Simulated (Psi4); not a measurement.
# NbCl5 (niobium pentachloride): HF/STO-3G

Aim: the vertical ionisation energy of NbCl5 (niobium pentachloride) at HF/STO-3G, from 2 runs. 

The calculation is run with Psi4 1.11.

2 further runs of the same task are left out: 1 that didn't finish, 1 set aside as unsound or not needed.

## Step 1: The molecule

The species is NbCl5 (6 atoms), meant as a singlet with charge 0. As SMILES, `Cl[Nb](Cl)(Cl)(Cl)Cl`. The coordinates come from a PBE0-D4/def2-TZVP relaxation.

Bond lengths: Cl1–Nb2 2.261 Å, Nb2–Cl3 2.261 Å, Nb2–Cl4 2.261 Å, Nb2–Cl5 2.313 Å, Nb2–Cl6 2.313 Å. Angles: Cl1–Nb2–Cl3 120.0°, Cl1–Nb2–Cl4 120.0°, Cl1–Nb2–Cl5 90.0°, Cl1–Nb2–Cl6 90.0°, Cl3–Nb2–Cl4 120.0°, Cl3–Nb2–Cl5 90.0°, Cl3–Nb2–Cl6 90.0°, Cl4–Nb2–Cl5 90.0°, Cl4–Nb2–Cl6 90.0°, Cl5–Nb2–Cl6 180.0°.

## Step 2: A single-point energy at HF/STO-3G

File job.inp:

```
memory 2.2 GB

molecule molecule1 {
  0 1
  Cl
  Nb 1 2.261319
  Cl 2 2.261284 1 120.00397
  Cl 2 2.261282 3 119.99465 1 -179.99981
  Cl 2 2.313173 4 90.00146 3 -90.00236
  Cl 2 2.31317 4 90.00244 5 -179.99474
  symmetry c1
  no_reorient
  no_com
}

set basis STO-3G
set puream true
set e_convergence 1e-09
set d_convergence 1e-08
set scf_type pk

energy_value, wavefunction = energy('scf', return_wfn=True)
print_variables()
```

Launch:

```sh
psi4 -n 1 job.inp job.out
```

job.out:

```text
[...]
  Running in c1 symmetry.
[...]
  Nuclear repulsion = 1242.081990934333362
[...]
  Multiplicity = 1
[...]
  Nalpha       = 63
  Nbeta        = 63
[...]
    Number of basis functions: 72
[...]
   @RHF iter   1: -5988.83972055702543   -1.56153e+00   9.59879e-03 ADIIS/DIIS
[...]
   @RHF iter  10: -5989.30650063652138   -4.63842e-11   8.42242e-09 DIIS
[...]
    Orbital Energies [Eh]
    ---------------------
    Doubly Occupied:
       1A   -678.512017     2A   -103.760205     3A   -103.760201
       4A   -103.760176     5A   -103.709389     6A   -103.709379
       7A    -95.206258     8A    -88.682895     9A    -88.682895
      10A    -88.682766    11A    -16.974830    12A    -14.288777
      13A    -14.288776    14A    -14.288523    15A    -10.441629
      16A    -10.441542    17A    -10.441524    18A    -10.394877
      19A    -10.394470    20A     -8.125581    21A     -8.124566
      22A     -8.124565    23A     -8.121612    24A     -8.121612
      25A     -7.884310    26A     -7.884293    27A     -7.884273
      28A     -7.880597    29A     -7.880581    30A     -7.880411
      31A     -7.880294    32A     -7.880004    33A     -7.879987
      34A     -7.837183    35A     -7.836901    36A     -7.833746
[...]
  @RHF Final Energy: -5989.30650063652138
   => Energetics <=
    Nuclear Repulsion Energy =           1242.0819909343333620
    One-Electron Energy =              -10763.2154315600873815
    Two-Electron Energy =                3531.8269399892328693
    Total Energy =                      -5989.3065006365213776
[...]
 Multipole Moments:
 ------------------------------------------------------------------------------------
     Multipole            Electronic (a.u.)      Nuclear  (a.u.)        Total (a.u.)
 ------------------------------------------------------------------------------------
 L = 1.  Multiply by 2.5417464519 to convert [e a0] to [Debye]
 Dipole X            :         -0.0000222            0.0000098           -0.0000124
 Dipole Y            :         -0.0000141            0.0000198            0.0000056
 Dipole Z            :          0.0003267           -0.0001190            0.0002076
 Magnitude           :                                                    0.0002081
[...]
```

Run time: 8.7 s. Hardware: 1 thread of Intel Xeon at 2.50GHz (Skylake/Cascade Lake), shared host; peak memory 0.23 GiB.

## Step 3: The doublet cation, same level

File run.py:

```python
import psi4

psi4.set_memory(2200000000)
psi4.set_num_threads(1)
psi4.core.set_output_file('output.dat', False)

m = psi4.geometry("""
1 2
Cl    -2.176460    -0.168870    -0.589890
Nb     0.000020     0.000000     0.000010
Cl     1.219000    -1.867930     0.371940
Cl     0.957660     2.036860     0.218010
Cl     0.608310    -0.047250    -2.231250
Cl    -0.608520     0.047200     2.231200
symmetry c1
no_reorient
no_com
""")

psi4.set_options({
    'basis': 'STO-3G',
    'reference': 'uhf',
    'puream': True,
    'e_convergence': 1e-09,
    'd_convergence': 1e-08,
    'scf_type': 'pk',
    'maxiter': 100,
})

e_tot = psi4.energy("hf")
print(f'total energy {e_tot:.8f} hartree = {e_tot * 27.211386:.5f} eV')
for k, v in sorted(psi4.core.scalar_variables().items()):
    print(f'{k:45s} {v:18.10f}')
```

Launch:

```sh
python run.py
```

output.dat:

```text
[...]
  Running in c1 symmetry.
[...]
  Nuclear repulsion = 1242.081848480443341
[...]
  Multiplicity = 2
[...]
  Nalpha       = 63
  Nbeta        = 62
[...]
    Number of basis functions: 72
[...]
   @UHF iter   1: -5988.41725531949305   -1.13906e+00   9.64075e-03 ADIIS/DIIS
[...]
   @UHF iter  28: -5988.92443158809783    1.09139e-11   9.84817e-09 DIIS
[...]
   @S^2 Observed:                8.295860021E-01
[...]
    Orbital Energies [Eh]
    ---------------------
    Alpha Occupied:
       1A   -678.707629     2A   -104.177742     3A   -103.967670
       4A   -103.967659     5A   -103.965072     6A   -103.965069
       7A    -95.400965     8A    -88.878049     9A    -88.877482
      10A    -88.877364    11A    -17.169742    12A    -14.484081
      13A    -14.483683    14A    -14.483016    15A    -10.840969
      16A    -10.644582    17A    -10.644221    18A    -10.640525
      19A    -10.640505    20A     -8.320385    21A     -8.320042
      22A     -8.318958    23A     -8.316727    24A     -8.315491
      25A     -8.294965    26A     -8.279766    27A     -8.275629
      28A     -8.090684    29A     -8.090538    30A     -8.083624
      31A     -8.083362    32A     -8.083340    33A     -8.083050
      34A     -8.082043    35A     -8.081964    36A     -8.079420
[...]
  @UHF Final Energy: -5988.92443158809783
   => Energetics <=
    Nuclear Repulsion Energy =           1242.0818484804433410
    One-Electron Energy =              -10734.5735200103172247
    Two-Electron Energy =                3503.5672399417749148
    Total Energy =                      -5988.9244315880987415
  UHF NO Occupations:
  HONO-2 :   61  A 1.9937788
  HONO-1 :   62  A 1.9675357
[...]
 Multipole Moments:
 ------------------------------------------------------------------------------------
     Multipole            Electronic (a.u.)      Nuclear  (a.u.)        Total (a.u.)
 ------------------------------------------------------------------------------------
 L = 1.  Multiply by 2.5417464519 to convert [e a0] to [Debye]
 Dipole X            :         -1.4581406            0.0012283           -1.4569123
 Dipole Y            :         -0.1133641            0.0003213           -0.1130428
 Dipole Z            :         -0.3959822            0.0010960           -0.3948862
 Magnitude           :                                                    1.5137064
[...]
```

On the terminal:

```text
total energy -5988.92443159 hartree = -162966.93443 eV
CURRENT ENERGY                                  -5988.9244315881
CURRENT REFERENCE ENERGY                        -5988.9244315881
DD SOLVATION ENERGY                                 0.0000000000
HF KINETIC ENERGY                                5945.1312507456
HF POTENTIAL ENERGY                            -11934.0556823337
HF TOTAL ENERGY                                 -5988.9244315881
HF VIRIAL RATIO                                     2.0073662261
NUCLEAR REPULSION ENERGY                         1242.0818484804
ONE-ELECTRON ENERGY                            -10734.5735200103
PCM POLARIZATION ENERGY                             0.0000000000
PE ENERGY                                           0.0000000000
SCF ITERATION ENERGY                            -5988.9244315881
SCF ITERATIONS                                     28.0000000000
SCF TOTAL ENERGY                                -5988.9244315881
TWO-ELECTRON ENERGY                              3503.5672399418
```

Run time: 9 s. Hardware: 1 thread of Intel Xeon at 2.50GHz (Skylake/Cascade Lake), shared host; peak memory 0.23 GiB.

## Step 4: Results

At HF/STO-3G:

| quantity | value |
| --- | --- |
| singlet NbCl5: total energy | -5989.30650 Eh |
| singlet NbCl5: dipole moment | 0.00 D |
| singlet NbCl5: HOMO energy | -11.14 eV |
| singlet NbCl5: LUMO energy | 0.45 eV |
| singlet NbCl5: HOMO–LUMO gap | 11.59 eV |
| doublet cation: total energy | -5988.92443 Eh |
| doublet cation: HOMO energy (highest over α and β) | -15.61 eV |
| doublet cation: LUMO energy (lowest over α and β) | -9.41 eV |
| doublet cation: ⟨S²⟩ | 0.830 |
| vertical ionisation energy (to the doublet cation) | 10.397 eV |

**Reading.** The vertical ionisation energy comes to 10.40 eV (1003 kJ/mol). The negative HOMO energy of the first species, 11.14 eV, lies 0.75 eV above that difference. In a minimal basis such a difference can be off by several eV, whatever the method. Relativity is left out (singlet NbCl5) although the molecule holds a heavy atom. Relativity is left out (doublet cation) although the molecule holds a heavy atom.
